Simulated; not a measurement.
# Dy2Be3O: what a guessed cell relaxes into, part 2 of 2

Where does this trial cell of Dy2Be3O go when cell and atoms are let free?

DFT PBE, scalar-relativistic, plane waves, PAW; 4f electrons in the core of a trivalent norm-conserving potential. The steps go on from the part before.

### 4 Final relaxation

The end of the coarse run is made exact in the group found at a tolerance of 0.06 Å and reduced to its primitive cell.

input.yaml reads:

```yaml
crystal:
  lattice:
    - [5.3091760683, 0.0, 0.0]
    - [-2.6545880341, 4.5978813483, 0.0]
    - [0.0, 0.0, 5.0590002107]
  atoms:
    - { symbol: Dy, position: [0.6666666667, 0.3333333333, 0.0] }
    - { symbol: Dy, position: [0.0, 0.0, 0.0] }
    - { symbol: Be, position: [0.3333333333, 0.6666666667, 0.2101274276] }
    - { symbol: Be, position: [0.3333333333, 0.6666666667, 0.7898725724] }
    - { symbol: Be, position: [0.0, 0.0, 0.5] }
    - { symbol: O, position: [0.3333333333, 0.6666666667, 0.5] }
basis:
  ecutwfc: 630
kpoints:
  mp_grid: { grid: [12, 12, 8] }
hamiltonian:
  xc: pbe
  pseudopotentials:
    kind: paw
    paw: { Dy: "pseudopotentials/pbe/nc/lanthanide_3plus/Dy.nc.paw" }
scf:
  occupations: { method: gaussian, width: 0.1 }
output:
  forces: true
  stress: true
  eigenvalues: true
relax:
  adjacent_minimum: "off"
  f_tol: 0.01
  max_steps: 80
  cell: { stress_tol: 0.05 }
```

Run with:

```sh
$ dft run input.yaml --threads 1 --pin off --max-ram 2560MiB --backend cpu --events-out ev --progress --plain --runs-dir out
```

What it wrote, shortened:

```text
Warning: RAYON_NUM_THREADS=1 ignored (pool sized by the plan → 1); use --threads N
Dy: read from a norm-conserving record beside PAW files; such a site has no one-centre terms, and under a hybrid no exact exchange with its core (scaled_semilocal), whatever hamiltonian.pseudopotentials.frozen_core_exchange says
[...]
Pseudopotentials: kind: paw
Pseudopotential: Dy, nc, valence charge 11, recommended cutoff 625.861884 eV (normal), <dir>
Pseudopotential: Be, paw, valence charge 2, recommended cutoff 420 eV (normal), Be.paw
Pseudopotential: O, paw, valence charge 6, recommended cutoff 420 eV (normal), O.paw
Functional definition: PBE
[...]
Crystal: 6 atoms, lattice volume = 123.495 Å³
Basis set: ecut = 630 eV, 4425 PW (Γ), exchange–correlation on 90×90×90 points (8 copies of the dense FFT grid, shifted against one another)
[...]
  P = ⅓ Tr σ = -0.0013 GPa (-0.013 kbar)
--- Band table (eV; the first three rows and the last of 95) ---
[... band rows left out ...]
[...]
--- Relaxed structure (3 steps of the walk, 3 accepted, 1 SCFs on fresh bases) ---
  F+E_penalty+E_count = -3203.75495744 eV   max|allowed force component| = 4.139e-3 eV/Å   (the final SCF, on the basis selected at the relaxed cell)
  cell:  # Å, volume = 123.5663 Å³
    - [5.303432411044204, -2.8836279202584977e-11, 0.0]
    - [-2.651716205497129, 4.592907195232454, 0.0]
    - [0.0, 0.0, 5.072889166686925]
  atoms:
    - { symbol: Dy, position: [0.6666666666666669, 0.3333333333333333, 1.4287436612374788e-20] }
    - { symbol: Dy, position: [-1.2335811382928865e-17, -3.0839528462168923e-17, 1.4287436612374788e-20] }
    - { symbol: Be, position: [0.33333333333333337, 0.6666666666666667, 0.21052727594926215] }
    - { symbol: Be, position: [0.33333333333333337, 0.6666666666666667, 0.7894727240507379] }
    - { symbol: Be, position: [-1.2335811382928866e-17, -3.0839528462168923e-17, 0.5] }
    - { symbol: O, position: [0.33333333333333337, 0.6666666666666667, 0.5] }
```

It took 4 min on 1 thread of Arm Neoverse V1, shared host; peak memory 0.67 GiB.

Relaxation path:

```
step  E - E(step 1) (eV/cell)  largest force component (eV/Å)  pressure (GPa)  volume (Å³)
   1                   0.0000                          0.0060            0.10       123.50
   2                  -0.0004                          0.0206            0.04       123.53
   3                  -0.0004                          0.0041            0.00       123.57
   4                  -0.0005                          0.0041            0.00       123.57
```

Step 1 is the start. Step 4 repeats the geometry before it on a plane-wave basis chosen anew for that cell, so its energy need not be comparable with the rows above.

|  | before | after | change |
| --- | --- | --- | --- |
| a (Å) | 5.309 | 5.303 | -0.1 % |
| b (Å) | 5.309 | 5.303 | -0.1 % |
| c (Å) | 5.059 | 5.073 | +0.3 % |
| volume (Å³/atom) | 20.58 | 20.59 | +0.1 % |
| shortest distance (Å) | 1.466 | 1.468 | +0.1 % |
| space group (0.01 Å) | P-6m2 | P-6m2 | same |

The run keeps the 12 symmetry operations of the start, so it could not have lowered the symmetry.

### 5 Changed: ecutwfc 700 eV, n_extra_bands 32

input.yaml reads:

```yaml
crystal:
  lattice:
    - [5.303432411, 0.0, 0.0]
    - [-2.6517162055, 4.5929071952, 0.0]
    - [0.0, 0.0, 5.0728891667]
  atoms:
    - { symbol: Dy, position: [0.6666666667, 0.3333333333, 0.0] }
    - { symbol: Dy, position: [0.0, 0.0, 0.0] }
    - { symbol: Be, position: [0.3333333333, 0.6666666667, 0.2105272759] }
    - { symbol: Be, position: [0.3333333333, 0.6666666667, 0.7894727241] }
    - { symbol: Be, position: [0.0, 0.0, 0.5] }
    - { symbol: O, position: [0.3333333333, 0.6666666667, 0.5] }
basis:
  ecutwfc: "700 eV"
kpoints:
  mp_grid: { grid: [12, 12, 8] }
hamiltonian:
  xc: pbe
  pseudopotentials:
    kind: paw
    paw: { Dy: "pseudopotentials/pbe/nc/lanthanide_3plus/Dy.nc.paw" }
scf:
  occupations: { method: gaussian, width: 0.1 }
  n_extra_bands: 32
output:
  forces: true
  eigenvalues: true
  stress: true
```

Run with:

```sh
$ dft run input.yaml --threads 1 --pin off --max-ram 2560MiB --backend cpu --events-out ev --progress --plain --runs-dir out
```

What it wrote, shortened:

```text
Warning: RAYON_NUM_THREADS=1 ignored (pool sized by the plan → 1); use --threads N
Dy: read from a norm-conserving record beside PAW files; such a site has no one-centre terms, and under a hybrid no exact exchange with its core (scaled_semilocal), whatever hamiltonian.pseudopotentials.frozen_core_exchange says
scf.n_extra_bands = 32 over 17 filled bands (N_el = 34.0): the run solves 49 bands
[...]
[... 5 set-up lines as earlier in the session ...]
[...]
Crystal: 6 atoms, lattice volume = 123.566 Å³
Basis set: ecut = 700 eV, 5217 PW (Γ), exchange–correlation on 96×96×90 points (8 copies of the dense FFT grid, shifted against one another)
[...]
SCF iter  11: F=-3203.757304 eV  HF=-3203.757304 eV  |F-HF|=3.44e-9  |Δ(HF+E_count)|=   1.16e-9  Δρ=1.70e-6  dr2=5.18e-9  ethr=2.94e-10  ⟨swp⟩=14.9  Hψ=38884  notcnv=0
[...]
SCF converged after 11 iterations
Free energy (F): -3203.757304 eV
[...]
E sigma→0 (E₀):  -3203.735976 eV
Entropy (-TS):   -0.042656 eV (-7.109 meV/atom)
Fermi energy:    6.297715 eV
[...]
--- Forces (eV/Å), atoms counted from 1 ---
  atom   1  Dy     0.00000000     0.00000000     0.00000000
  atom   2  Dy    -0.00000000    -0.00000000    -0.00000000
  atom   3  Be    -0.00000000    -0.00000000    -0.00396161
  atom   4  Be    -0.00000000     0.00000000     0.00396161
  atom   5  Be     0.00000000     0.00000000     0.00000000
  atom   6  O      0.00000000     0.00000000     0.00000000
[...]
--- Stress (GPa, compression-positive) ---
       -0.007352       0.000000       0.000000
        0.000000      -0.007352      -0.000000
        0.000000      -0.000000       0.011287
  P = ⅓ Tr σ = -0.0011 GPa (-0.011 kbar)
--- Band table (eV; the first three rows and the last of 95) ---
[...]
```

Run time: 1.8 min. Hardware: 1 thread of Arm Neoverse V1, shared host; peak memory 1.1 GiB.

```tsv
run	ending	energy change	pressure (GPa)	gap (eV)	force (eV/Å)	cycles	time
step 4	converged	0	0.0	0.00	0.00	-	4 min
variant	converged	-0.4 meV/atom	0.0	0.00	0.00	11	1.8 min
```

Changing the cutoff and band count hardly moves the energy: -0.4 meV/atom.

### 6 Results

This closing draws on all 2 parts. Changes of volume or cell count from the first structure of part 1.

| quantity | value |
| --- | --- |
| symmetry at the end (tolerance 0.05 Å) | space group P-6m2 (No. 187) |
| conventional cell | a = 5.303 Å, b = 5.303 Å, c = 5.073 Å, α = 90.00°, β = 90.00°, γ = 120.00° |
| volume | 20.59 Å³/atom |
| energy over the elements (uncorrected; H, N, O, F and Cl as molecules) | +0.30 eV/atom |
| gap on the mesh | none (metal) |

What this shows: The space group P-6m2 (No. 187) is kept, and the volume per atom grows by 42.4 % from the first guess. With a positive formation energy it can't be a ground state. No finished test with a distortion of lower symmetry is shown, so the end may be a saddle point. The runs treat Dy without spin-orbit coupling. The lanthanide's 4f electrons sit in the core of its potential, so it is trivalent by construction and shows no f bands or moments.

